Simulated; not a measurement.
# RuBr2: one candidate structure

Where does RuBr2 go from the start given, cubic Laves (C15) type (Fd-3m, No. 227)?

Computed with an electronic-structure code (DFT r2SCAN, scalar-relativistic, plane waves, PAW, unless a step's input says otherwise).

2 further runs of the same task are left out: 2 that didn't finish.

**1. The structure to begin with**

Symmetry: Fd-3m, No. 227, cubic system. The conventional cell has a = 8.355 Å, b = 8.355 Å, c = 8.355 Å, α = 90.00°, β = 90.00°, γ = 90.00°. Ru (site symmetry -43m) has 12 Br at 3.46 Å and 4 Ru at 3.62 Å as nearest neighbours. Around Br (site symmetry -3m) lie 6 Br at 2.95 Å and 6 Ru at 3.46 Å.

Coordinates:

```
Ru Br
1.0
     0.00000    4.17747    4.17747
     4.17747    0.00000    4.17747
     4.17747    4.17747    0.00000
Ru Br
2 4
Direct
  0.00000 0.00000 0.00000
  0.25000 0.25000 0.25000
  0.62500 0.62500 0.62500
  0.12500 0.62500 0.62500
  0.62500 0.62500 0.12500
  0.62500 0.12500 0.62500
```

**2. Probe: one point at the start**

input.yaml

```yaml
crystal:
  lattice:
    - [0.0, 4.1774717469, 4.1774717469]
    - [4.1774717469, 0.0, 4.1774717469]
    - [4.1774717469, 4.1774717469, 0.0]
  atoms:
    - { symbol: Ru, position: [0.0, 0.0, 0.0], spin: 1.0 }
    - { symbol: Ru, position: [0.25, 0.25, 0.25], spin: 1.0 }
    - { symbol: Br, position: [0.625, 0.625, 0.625] }
    - { symbol: Br, position: [0.125, 0.625, 0.625] }
    - { symbol: Br, position: [0.625, 0.625, 0.125] }
    - { symbol: Br, position: [0.625, 0.125, 0.625] }
basis:
  ecutwfc: 500
kpoints:
  mp_grid: { grid: [4, 4, 4] }
hamiltonian:
  xc: r2scan
scf:
  occupations: { method: gaussian, width: 0.1 }
  lower_state_search: "off"
output:
  forces: true
  stress: true
  eigenvalues: true
  populations: true
magnetization:
  spin_polarized: true
```

Command:

```bash
> dft run input.yaml --threads 1 --pin off --max-ram 2560MiB --backend cpu --events-out ev --progress --plain --runs-dir out
```

The log of the run, shortened:

```text
Warning: RAYON_NUM_THREADS=1 ignored (pool sized by the plan → 1); use --threads N
[...]
Pseudopotentials: kind: paw
Pseudopotential: Ru, paw, valence charge 16, recommended cutoff 500 eV (meta_gga), Ru.paw
Pseudopotential: Br, paw, valence charge 7, recommended cutoff 500 eV (meta_gga), Br.paw
Functional definition: r2SCAN
[...]
Crystal: 6 atoms, lattice volume = 145.804 Å³
Basis set: ecut = 500 eV, 3719 PW (Γ), exchange–correlation on 180×180×180 points (64 copies of the dense FFT grid, shifted against one another)
Bands: 38, of which v1, the nominal top of the filled ones, is band 30 counted from 1 (29 counted from 0)
Symmetry: 48 space group operations
Space group: Fd-3m (ITA 227), of the structure as read, at distance tolerance 5.3e-5 Å
Magnetic group: BNS 227.128 (UNI 1630), of the structure as read, at distance tolerance 5.3e-5 Å
k-points: 8 of 64
[...]
Starting moments: Σ|m| = 2 μB on 2 of 6 sites
[...]
SCF iter   1: F=-22925.358977 eV  HF=-22941.678383 eV  |F-HF|=1.63e1  |Δ(HF+E_count)|=         —  Δρ=4.51e-2 (↑4.51e-2 ↓2.45e-2)  dr2=1.79e1  dr2_τ=1.73e-1  dr2_m=2.99e-1  M=3.602 μB ∫|m|=3.661 μB  β_m=1.00  ethr=3.10e-3  ⟨swp⟩=7.0  Hψ=2515  notcnv=0
[...]
spin=Collinear: Kerker preconditioning applied to the charge; magnetization (m = ρ↑ − ρ↓) channel mixes plain (no charge-response kernel on spin).
[...]
SCF converged after 22 iterations
Magnetization: 5.7525 μB (32.8762 up, 27.1238 down)
Absolute magnetization: 6.2469 μB (∫|ρ↑−ρ↓|, with the PAW one-centre terms)
Spin contamination: 0.3614 ħ² per cell (⟨S²⟩ above its minimum at these occupations)
Per-site moments (μB) at R_I (Å): [(2.89495991315495, 1.4288078430427127), (2.894959913154949, 1.4288078430427127), (-0.026070214657565358, 1.2184914226848838), (-0.026070214657565562, 1.2184914226848838), (-0.026070214657565552, 1.2184914226848838), (-0.02607021465756514, 1.2184914226848838)]
Free energy (F): -22943.096775 eV
[...]
E sigma→0 (E₀):  -22943.085499 eV
Entropy (-TS):   -0.022552 eV (-3.759 meV/atom)
Fermi energy:    8.060566 eV
[...]
--- Forces (eV/Å), atoms counted from 1 ---
  atom   1  Ru    -0.00000000    -0.00000000    -0.00000000
  atom   2  Ru    -0.00000000     0.00000000     0.00000000
  atom   3  Br     0.00000000    -0.00000000    -0.00000000
  atom   4  Br     0.00000000    -0.00000000     0.00000000
  atom   5  Br     0.00000000    -0.00000000    -0.00000000
  atom   6  Br     0.00000000    -0.00000000    -0.00000000
[...]
--- Stress (GPa, compression-positive) ---
        3.116747      -0.000000       0.000000
        0.000000       3.116747       0.000000
        0.000000      -0.000000       3.116747
  P = ⅓ Tr σ = 3.1167 GPa (31.167 kbar)
--- Band table (eV; the first three rows and the last of 16) ---
[...]
--- Löwdin populations: 6 sites ---
  site symbol       q [e]    m [muB]
     0     Ru     15.4946     2.9250
     1     Ru     15.4946     2.9250
     2     Br      7.1787    -0.0190
     3     Br      7.1787    -0.0190
     4     Br      7.1787    -0.0190
     5     Br      7.1787    -0.0190
  spilling = 0.004936 (of n_electrons = 60.000000)
```

Run time: 24 s. Hardware: 1 thread of Intel Xeon 6975P-C (Granite Rapids), shared host; peak memory 0.86 GiB.

By site:

```csv
atom,moment in the atom's sphere (μB),Löwdin electrons
Ru1,2.89,15.49
Ru2,2.89,15.49
Br3,-0.03,7.18
Br4,-0.03,7.18
Br5,-0.03,7.18
Br6,-0.03,7.18
```

The Löwdin counts miss 0.30 of the 60 electrons, which the atomic orbitals do not span, so they are no charges.

The probe gives pressure 3.1 GPa, largest force 0.00 eV/Å, gap on this mesh none (metal). By this gap the next run takes a mesh of 8×8×8.

**3. Relaxing cell and atoms**

input.yaml

```yaml
crystal:
  lattice:
    - [0.0, 4.1774717469, 4.1774717469]
    - [4.1774717469, 0.0, 4.1774717469]
    - [4.1774717469, 4.1774717469, 0.0]
  atoms:
    - { symbol: Ru, position: [0.0, 0.0, 0.0], spin: 3.18 }
    - { symbol: Ru, position: [0.25, 0.25, 0.25], spin: 3.18 }
    - { symbol: Br, position: [0.625, 0.625, 0.625] }
    - { symbol: Br, position: [0.125, 0.625, 0.625] }
    - { symbol: Br, position: [0.625, 0.625, 0.125] }
    - { symbol: Br, position: [0.625, 0.125, 0.625] }
basis:
  ecutwfc: 500
kpoints:
  mp_grid: { grid: [8, 8, 8] }
hamiltonian:
  xc: r2scan
scf:
  occupations: { method: gaussian, width: 0.1 }
output:
  forces: true
  stress: true
  eigenvalues: true
  populations: true
magnetization:
  spin_polarized: true
relax:
  adjacent_minimum: "off"
  f_tol: 0.01
  max_steps: 80
  cell: { stress_tol: 0.05 }
```

Command:

```bash
> dft run input.yaml --threads 1 --pin off --max-ram 2560MiB --backend cpu --events-out ev --progress --plain --runs-dir out
```

The log of the run:

```text
Warning: RAYON_NUM_THREADS=1 ignored (pool sized by the plan → 1); use --threads N
Engine: dft, x86_64-unknown-linux-gnu
Pseudopotentials: kind: paw
Pseudopotential: Ru, paw, valence charge 16, recommended cutoff 500 eV (meta_gga), Ru.paw
Pseudopotential: Br, paw, valence charge 7, recommended cutoff 500 eV (meta_gga), Br.paw
Functional definition: r2SCAN
  parameter k0 = 0.174
  parameter k1 = 0.065
  parameter a1 = 4.9479
  exchange = r2scan_x(k0 = k0, k1 = k1, a1 = a1)
  correlation = r2scan_c
Crystal: 6 atoms, lattice volume = 145.804 Å³
Basis set: ecut = 500 eV, 3719 PW (Γ), exchange–correlation on 180×180×180 points (64 copies of the dense FFT grid, shifted against one another)
Bands: 40, of which v1, the nominal top of the filled ones, is band 30 counted from 1 (29 counted from 0)
Symmetry: 48 space group operations
Space group: Fd-3m (ITA 227), of the structure as read, at distance tolerance 5.3e-5 Å
Magnetic group: BNS 227.128 (UNI 1630), of the structure as read, at distance tolerance 5.3e-5 Å
k-points: 29 of 512
Non-local potential: Ru, projectors of the file, l = 0: 3, l = 1: 2, l = 2: 2, l = 3: 1
Non-local potential: Br, projectors of the file, l = 0: 2, l = 1: 2, l = 2: 2
PAW form: soft (Blöchl's): semilocal exchange-correlation on the pseudo side does not see the compensation charge
PAW frozen core: Ru, regenerated for the run's functional (the file was generated under x = pbe(κ = 0.804, μ = 0.2195149727645171), c = pbe(β = 0.06672455060314922))
PAW frozen core: Br, regenerated for the run's functional (the file was generated under x = pbe(κ = 0.804, μ = 0.2195149727645171), c = pbe(β = 0.06672455060314922))
PAW one-centre angular grid: Ru, 590 points (default); XC on 160 Gauss nodes
PAW one-centre angular grid: Br, 302 points (default); XC on 160 Gauss nodes
Initial density: superposition of atomic densities (chi_scale 0.1, normalization cell, long waves kept (reshape's long-wave potential 0.01 eV rms))
Starting moments: Σ|m| = 6.36 μB on 2 of 6 sites
Initial wavefunctions: pseudopotential atomic-orbital guess
Functional: x = r2scan, c = r2scan; τ floored in thin density (d = 2e-4 eV/Å³)
iter 1 solved again at ethr=7.50e-4 eV; its pass at ethr=3.10e-3 eV (dr2=4.50e-1 eV) is discarded
SCF iter   1: F=—  HF=-22942.260165 eV  |F-HF|=—  |Δ(HF+E_count)|=         —  Δρ=1.23e-2 (↑1.23e-2 ↓1.23e-2)  dr2=5.75e-1  dr2_τ=4.25e-3  dr2_m=7.67e-2  M=5.645 μB ∫|m|=5.973 μB  β_m=1.00  ethr=7.50e-4  ⟨swp⟩=1.5  Hψ=13094  notcnv=0
Mixer restart at iter 1: flushing history
eigensolver tolerance schedule calibrated: the retry pair's looser diagonalisation under-reported the residual by θ = 0.22 (0.35/decade); ethr = c·dr2/N_el runs at the constant in force after the calibration composes with the one it found (an armed cap, an earlier calibration), c = 8.1e-3
preconditioner: auto → Kerker (q_TF=auto, 2.353 Å⁻¹)  [metal: Δε(μ)=0.012 eV  Ē_g=8.036 eV  σ=0.100 eV  W_gap=0.07  n_scr=26 (ndim 8)  ℏωp=20.4 eV  f_vac=0.000  D(μ)=13.20/eV (n_scr^D=168)]
spin=Collinear: Kerker preconditioning applied to the charge; magnetization (m = ρ↑ − ρ↓) channel mixes plain (no charge-response kernel on spin).
SCF iter   2: F=—  HF=-22942.576402 eV  |F-HF|=—  |Δ(HF+E_count)|=   3.16e-1  Δρ=1.75e-2 (↑7.58e-3 ↓1.75e-2)  dr2=2.35e-1  dr2_τ=8.00e-3  dr2_m=8.25e-2  M=5.428 μB ∫|m|=6.238 μB  β_m=1.00  ethr=7.73e-5  ⟨swp⟩=2.0  Hψ=4642  notcnv=0  κ⁻¹=1.0e0(r=1)
SCF iter   3: F=—  HF=-22943.573893 eV  |F-HF|=—  |Δ(HF+E_count)|=         —  Δρ=1.75e-2 (↑7.82e-3 ↓1.75e-2)  dr2=2.49e-1  dr2_τ=4.01e-3  dr2_m=4.61e-2  M=5.171 μB ∫|m|=6.395 μB  β_m=1.00  ethr=3.16e-5  ⟨swp⟩=2.0  Hψ=4674  notcnv=0  defer=15
Mixer restart at iter 3: flushing history
SCF iter   4: F=—  HF=-22942.973930 eV  |F-HF|=—  |Δ(HF+E_count)|=         —  Δρ=3.75e-3 (↑2.34e-3 ↓3.75e-3)  dr2=2.40e-2  dr2_τ=9.72e-4  dr2_m=8.49e-3  M=5.009 μB ∫|m|=6.707 μB  β_m=1.00  ethr=6.72e-6  ⟨swp⟩=3.0  Hψ=5740  notcnv=0  defer=136
Mixer restart at iter 4: flushing history
SCF iter   5: F=—  HF=-22942.998550 eV  |F-HF|=—  |Δ(HF+E_count)|=   2.46e-2  Δρ=2.91e-3 (↑1.61e-3 ↓2.91e-3)  dr2=2.59e-2  dr2_τ=4.04e-4  dr2_m=3.52e-3  M=4.879 μB ∫|m|=6.910 μB  β_m=1.00  ethr=3.22e-6  ⟨swp⟩=2.0  Hψ=3910  notcnv=0  defer=137  κ⁻¹=1.0e0(r=1)
SCF iter   6: F=—  HF=-22943.008003 eV  |F-HF|=—  |Δ(HF+E_count)|=   9.45e-3  Δρ=2.06e-3 (↑1.25e-3 ↓2.06e-3)  dr2=2.03e-2  dr2_τ=1.64e-4  dr2_m=1.19e-3  M=4.773 μB ∫|m|=7.057 μB  β_m=1.00  ethr=3.22e-6  ⟨swp⟩=2.1  Hψ=3881  notcnv=0  defer=137  κ⁻¹=1.9e-1(r=2)
SCF iter   7: F=—  HF=-22942.997330 eV  |F-HF|=—  |Δ(HF+E_count)|=   1.07e-2  Δρ=1.16e-3 (↑1.16e-3 ↓1.08e-3)  dr2=2.16e-3  dr2_τ=1.30e-4  dr2_m=1.20e-3  M=4.686 μB ∫|m|=7.159 μB  β_m=1.00  ethr=2.73e-6  ⟨swp⟩=3.3  Hψ=5272  notcnv=0  defer=139  κ⁻¹=1.6e-3(r=3)
SCF iter   8: F=—  HF=-22943.003051 eV  |F-HF|=—  |Δ(HF+E_count)|=   5.72e-3  Δρ=8.47e-4 (↑8.11e-4 ↓8.47e-4)  dr2=1.19e-3  dr2_τ=6.68e-5  dr2_m=5.96e-4  M=4.839 μB ∫|m|=6.965 μB  β_m=1.00  ethr=2.90e-7  ⟨swp⟩=3.2  Hψ=5420  notcnv=0  defer=139  κ⁻¹=1.5e-3(r=4)
SCF iter   9: F=—  HF=-22943.004348 eV  |F-HF|=—  |Δ(HF+E_count)|=   1.30e-3  Δρ=3.63e-4 (↑3.63e-4 ↓3.47e-4)  dr2=7.04e-4  dr2_τ=9.39e-6  dr2_m=1.55e-5  M=4.942 μB ∫|m|=6.833 μB  β_m=1.00  ethr=1.60e-7  ⟨swp⟩=3.3  Hψ=5310  notcnv=0  defer=139  κ⁻¹=6.2e-4(r=5)
SCF iter  10: F=—  HF=-22943.003507 eV  |F-HF|=—  |Δ(HF+E_count)|=   8.41e-4  Δρ=2.59e-4 (↑1.49e-4 ↓2.59e-4)  dr2=2.02e-4  dr2_τ=4.62e-6  dr2_m=2.33e-5  M=4.873 μB ∫|m|=6.921 μB  β_m=1.00  ethr=9.47e-8  ⟨swp⟩=3.3  Hψ=5077  notcnv=0  defer=139  κ⁻¹=2.8e-4(r=6)
SCF iter  11: F=—  HF=-22943.003885 eV  |F-HF|=—  |Δ(HF+E_count)|=   3.78e-4  Δρ=1.18e-4 (↑1.14e-4 ↓1.18e-4)  dr2=3.05e-5  dr2_τ=1.24e-6  dr2_m=1.35e-5  M=4.847 μB ∫|m|=6.945 μB  β_m=1.00  ethr=2.71e-8  ⟨swp⟩=2.3  Hψ=4100  notcnv=0  defer=139  κ⁻¹=2.8e-4(r=7)
SCF iter  12: F=—  HF=-22943.003750 eV  |F-HF|=—  |Δ(HF+E_count)|=   1.36e-4  Δρ=6.03e-5 (↑5.76e-5 ↓6.03e-5)  dr2=8.94e-6  dr2_τ=3.23e-7  dr2_m=2.68e-6  M=4.829 μB ∫|m|=6.967 μB  β_m=1.00  ethr=4.10e-9  ⟨swp⟩=3.5  Hψ=5421  notcnv=0  defer=139  κ⁻¹=8.5e-5(r=8)
SCF iter  13: F=—  HF=-22943.003655 eV  |F-HF|=—  |Δ(HF+E_count)|=   9.53e-5  Δρ=6.82e-5 (↑6.82e-5 ↓6.61e-5)  dr2=6.26e-6  dr2_τ=4.72e-7  dr2_m=4.68e-6  M=4.838 μB ∫|m|=6.958 μB  β_m=1.00  ethr=1.20e-9  ⟨swp⟩=3.2  Hψ=5259  notcnv=0  defer=139  κ⁻¹=5.4e-6(r=8)
SCF iter  14: F=—  HF=-22943.003650 eV  |F-HF|=—  |Δ(HF+E_count)|=   5.06e-6  Δρ=2.41e-5 (↑2.41e-5 ↓2.37e-5)  dr2=2.09e-6  dr2_τ=4.80e-8  dr2_m=1.15e-7  M=4.858 μB ∫|m|=6.935 μB  β_m=1.00  ethr=8.41e-10  ⟨swp⟩=3.9  Hψ=5898  notcnv=0  defer=139  κ⁻¹=4.8e-6(r=8)
SCF iter  15: F=—  HF=-22943.003643 eV  |F-HF|=—  |Δ(HF+E_count)|=   6.35e-6  Δρ=2.39e-5 (↑1.50e-5 ↓2.39e-5)  dr2=5.43e-7  dr2_τ=4.31e-8  dr2_m=3.94e-7  M=4.871 μB ∫|m|=6.921 μB  β_m=1.00  ethr=2.81e-10  ⟨swp⟩=3.9  Hψ=5578  notcnv=0  defer=139  κ⁻¹=5.1e-5(r=8)
SCF iter  16: F=—  HF=-22943.003646 eV  |F-HF|=—  |Δ(HF+E_count)|=   3.26e-6  Δρ=8.74e-6 (↑5.01e-6 ↓8.74e-6)  dr2=2.41e-7  dr2_τ=4.86e-9  dr2_m=3.02e-8  M=4.869 μB ∫|m|=6.924 μB  β_m=1.00  ethr=7.29e-11  ⟨swp⟩=3.1  Hψ=5151  notcnv=0  defer=139  κ⁻¹=2.0e-5(r=8)
SCF iter  17: F=—  HF=-22943.003643 eV  |F-HF|=—  |Δ(HF+E_count)|=   3.50e-6  Δρ=3.56e-6 (↑2.81e-6 ↓3.56e-6)  dr2=4.15e-8  dr2_τ=1.15e-9  dr2_m=5.71e-9  M=4.866 μB ∫|m|=6.927 μB  β_m=1.00  ethr=3.24e-11  ⟨swp⟩=3.1  Hψ=5252  notcnv=0  defer=139  κ⁻¹=4.7e-5(r=8)
SCF iter  18: F=-22943.003642 eV  HF=-22943.003642 eV  |F-HF|=4.29e-9  |Δ(HF+E_count)|=   7.23e-7  Δρ=4.19e-6 (↑4.19e-6 ↓2.90e-6)  dr2=2.54e-8  dr2_τ=1.59e-9  dr2_m=1.34e-8  M=4.864 μB ∫|m|=6.929 μB  ethr=5.58e-12  ⟨swp⟩=7.9  Hψ=10457  notcnv=0
SCF 1 converged in 18 iterations: F = -22943.003642 eV  dr2 = 2.54e-8
relax step   1: F+E_penalty+E_count = -22943.00364221 eV  Δ(F+E_penalty+E_count) = +0.000e0 eV  max|allowed force component| = 8.095e-18 eV/Å  Δτ_max = 0.0000 Å  P = +3.710 GPa  Ω = 145.804 Å³  (18 SCF iters, dr2 threshold 1.00e-7 eV, accepted)
[... 24 lines left out ...]
relax step   2: F+E_penalty+E_count = -22943.16090786 eV  Δ(F+E_penalty+E_count) = -1.573e-1 eV  max|allowed force component| = 1.195e-17 eV/Å  Δτ_max = 0.0000 Å  P = +0.506 GPa  Ω = 158.812 Å³  energy of the carried Pulay correction = -3.961e-3 eV  (14 SCF iters, dr2 threshold 6.00e-7 eV, accepted)
[... 18 lines left out ...]
relax step   3: F+E_penalty+E_count = -22943.16437106 eV  Δ(F+E_penalty+E_count) = -3.463e-3 eV  max|allowed force component| = 1.359e-17 eV/Å  Δτ_max = 0.0000 Å  P = +0.078 GPa  Ω = 161.083 Å³  energy of the carried Pulay correction = -4.618e-3 eV  (12 SCF iters, dr2 threshold 6.00e-7 eV, accepted)
[... 18 lines left out ...]
relax step   4: F+E_penalty+E_count = -22943.16435747 eV  Δ(F+E_penalty+E_count) = +1.359e-5 eV  max|allowed force component| = 1.330e-17 eV/Å  Δτ_max = 0.0000 Å  P = +0.003 GPa  Ω = 161.503 Å³  energy of the carried Pulay correction = -4.738e-3 eV  (11 SCF iters, dr2 threshold 1.52e-8 eV, accepted)
[... 21 lines left out ...]
relax step   5: F+E_penalty+E_count = -22943.16991237 eV  Δ(F+E_penalty+E_count) = -5.555e-3 eV  max|allowed force component| = 1.089e-17 eV/Å  Δτ_max = 0.0000 Å  P = +0.016 GPa  Ω = 161.503 Å³  stress off target by 1.64e-2 GPa  SCF on the basis re-selected at this cell (its energy is not comparable with the rows above)  (16 SCF iters)
basis re-selected at this cell: Δ(F+E_penalty+E_count) = -5.555e-3 eV, ΔP = +0.014 GPa vs the last step (what re-selecting the basis moved, of the pressure what is left beyond the Pulay correction that the steps carried, after the strain that the cell walked since its last selection, with what the two solves' SCF thresholds leave and, on support functions, any second-order correction that the steps lacked; it is no measure of the basis error at this ecutwfc). This SCF's stress stands 1.64e-2 GPa from its target on what of the cell is left free (relax.cell.stress_tol is 5.00e-2 GPa) and its largest allowed force component is 1.09e-17 eV/Å (relax.f_tol is 1.00e-2 eV/Å): within both
SCF converged after 16 iterations
Stability not checked: this state was not tested for a lower state beside it, because the mixer in use, unlike msr1, does not test its closes by its own steps (another_mixer; see scf.mixing.algorithm and scf.lower_state_search)
Magnetization: 4.5420 μB (32.2710 up, 27.7290 down)
Absolute magnetization: 7.5205 μB (∫|ρ↑−ρ↓|, with the PAW one-centre terms)
Spin contamination: 1.5420 ħ² per cell (⟨S²⟩ above its minimum at these occupations)
Per-site moments (μB) at R_I (Å): [(2.954187659383148, 1.478351169438395), (2.9541876593831464, 1.478351169438395), (-0.3320382014582815, 1.2607421133976806), (-0.33203820145828167, 1.2607421133976806), (-0.3320382014582822, 1.2607421133976806), (-0.3320382014582814, 1.2607421133976806)]
Free energy (F): -22943.169912 eV
Harris-Foulkes:  -22943.169912 eV  (|F-HF|=3.64e-12)
Internal energy: -22943.146406 eV  (E = F + TS)
E sigma→0 (E₀):  -22943.158159 eV
Entropy (-TS):   -0.023506 eV (-3.918 meV/atom)
Fermi energy:    6.575613 eV
--- Per-component energies (eV) ---
  E_band       = -641.887148
  E_kinetic    = 1558.711411
  E_local      = -5250.063303  (includes V_loc(G=0)·N_el)
  E_nonlocal   = 987.571495
  E_hartree    = 1742.940855
  E_xc         = -1356.561658
  E_vxc        = -969.019177  (∫ρ·V_xc dr)
  E_paw        = -16049.150235  (= ΣΔE_a)
  E_vpaw       = -513.921381  (= ΣTr[D̂ρ^β])
  E_aug_tail   = 0.000166  (compensation charges beyond the density's cutoff)
  E_vtau       = 58.951669  (kinetic-family band-sum trace: ∫τ·v_τ [+ j·A + Jᵃ·Aᵃ] dr)
  E_ewald      = -4575.340451
  E_core_change = -1.254686  (= ΣΔE_core)
  E_smearing   = -0.023506  (= −TS)
  E_closure    = 0.000000  (closes the sum)
  Σ components = -22943.169912   (vs F -22943.169912, Δ=0.00e0)
--- Forces (eV/Å), atoms counted from 1 ---
  atom   1  Ru     0.00000000     0.00000000     0.00000000
  atom   2  Ru    -0.00000000    -0.00000000    -0.00000000
  atom   3  Br     0.00000000    -0.00000000     0.00000000
  atom   4  Br     0.00000000    -0.00000000    -0.00000000
  atom   5  Br     0.00000000    -0.00000000     0.00000000
  atom   6  Br     0.00000000    -0.00000000    -0.00000000
  max |Σ_I F_I| component: 4.05e-18 eV/Å
--- Stress (GPa, compression-positive) ---
        0.016398       0.000000       0.000000
        0.000000       0.016398       0.000000
        0.000000       0.000000       0.016398
  P = ⅓ Tr σ = 0.0164 GPa (0.164 kbar)
--- Band table (eV; the first three rows and the last of 58) ---
  k-point 0 ↑: bands = ["-69.2682", "-69.2673", "-38.6407", "-38.6407", "-38.6407", "-38.6344", "-38.6344", "-38.6344", "-9.8472", "-7.8714", "-7.8714", "-7.8714", "0.3858", "1.7645", "1.7645", "1.7645", "2.1827", "2.1827", "3.9463", "3.9463", "4.1138", "4.1138", "4.1138", "4.6111", "4.6111", "4.8355", "4.8355", "4.8355", "5.3133", "6.1829", "6.1829", "6.1829", "7.4293", "7.4293", "7.4293", "9.9173", "10.0035", "10.0035", "10.0035", "15.3857"]
[... 3 lines left out ...]
--- Relaxed structure (4 steps of the walk, 4 accepted, 1 SCFs on fresh bases) ---
  F+E_penalty+E_count = -22943.16991237 eV   max|allowed force component| = 1.089e-17 eV/Å   (the final SCF, on the basis selected at the relaxed cell)
  cell:  # Å, volume = 161.5035 Å³
    - [-1.216520072853822e-33, 4.322323867689501, 4.322323867689501]
    - [4.322323867689501, -1.0190744065791164e-34, 4.322323867689501]
    - [4.322323867689501, 4.322323867689501, -7.069828695642631e-34]
  atoms:
    - { symbol: Ru, position: [8.41696853338522e-36, -1.7911656710713052e-35, 1.0097798474155592e-35] }
    - { symbol: Ru, position: [0.24999999999999997, 0.24999999999999997, 0.24999999999999997] }
    - { symbol: Br, position: [0.625, 0.625, 0.625] }
    - { symbol: Br, position: [0.12499999999999989, 0.625, 0.625] }
    - { symbol: Br, position: [0.625, 0.625, 0.12499999999999989] }
    - { symbol: Br, position: [0.625, 0.12499999999999989, 0.625] }
--- Löwdin populations: 6 sites ---
  site symbol       q [e]    m [muB]
     0     Ru     15.4274     2.9745
     1     Ru     15.4274     2.9745
     2     Br      7.2250    -0.3476
     3     Br      7.2250    -0.3476
     4     Br      7.2250    -0.3476
     5     Br      7.2250    -0.3476
  spilling = 0.004084 (of n_electrons = 60.000000)
```

It took 2.6 min on 1 thread of Intel Xeon 6975P-C (Granite Rapids), shared host; peak memory 1.1 GiB.

Relaxation path:

| step | energy from step 1 (eV/cell) | largest force component (eV/Å) | pressure (GPa) | volume (Å³) |
| --- | --- | --- | --- | --- |
| 1 | 0.0000 | 0.0000 | 3.71 | 145.80 |
| 2 | -0.1573 | 0.0000 | 0.51 | 158.81 |
| 3 | -0.1607 | 0.0000 | 0.08 | 161.08 |
| 4 | -0.1607 | 0.0000 | 0.00 | 161.50 |
| 5 | -0.1663 | 0.0000 | 0.02 | 161.50 |

Step 1 is the start. Step 5 repeats the geometry before it on a plane-wave basis chosen anew for that cell, so its energy need not be comparable with the rows above.

Lengths and angles in the start's conventional setting:

|  | before | after | change |
| --- | --- | --- | --- |
| a (Å) | 8.355 | 8.645 | +3.5 % |
| b (Å) | 8.355 | 8.645 | +3.5 % |
| c (Å) | 8.355 | 8.645 | +3.5 % |
| volume (Å³/atom) | 24.30 | 26.92 | +10.8 % |
| shortest distance (Å) | 2.954 | 3.056 | +3.5 % |
| space group (0.01 Å) | Fd-3m | Fd-3m | same |

The run keeps the 48 symmetry operations of the start, so it could not have lowered the symmetry.

Site by site:

```csv
atom,moment in the atom's sphere (μB),Löwdin electrons
Ru1,2.95,15.43
Ru2,2.95,15.43
Br3,-0.33,7.23
Br4,-0.33,7.23
Br5,-0.33,7.23
Br6,-0.33,7.23
```

The Löwdin counts miss 0.25 of the 60 electrons, which the atomic orbitals do not span, so they are no charges.

(Continued in part 2 of 2.)
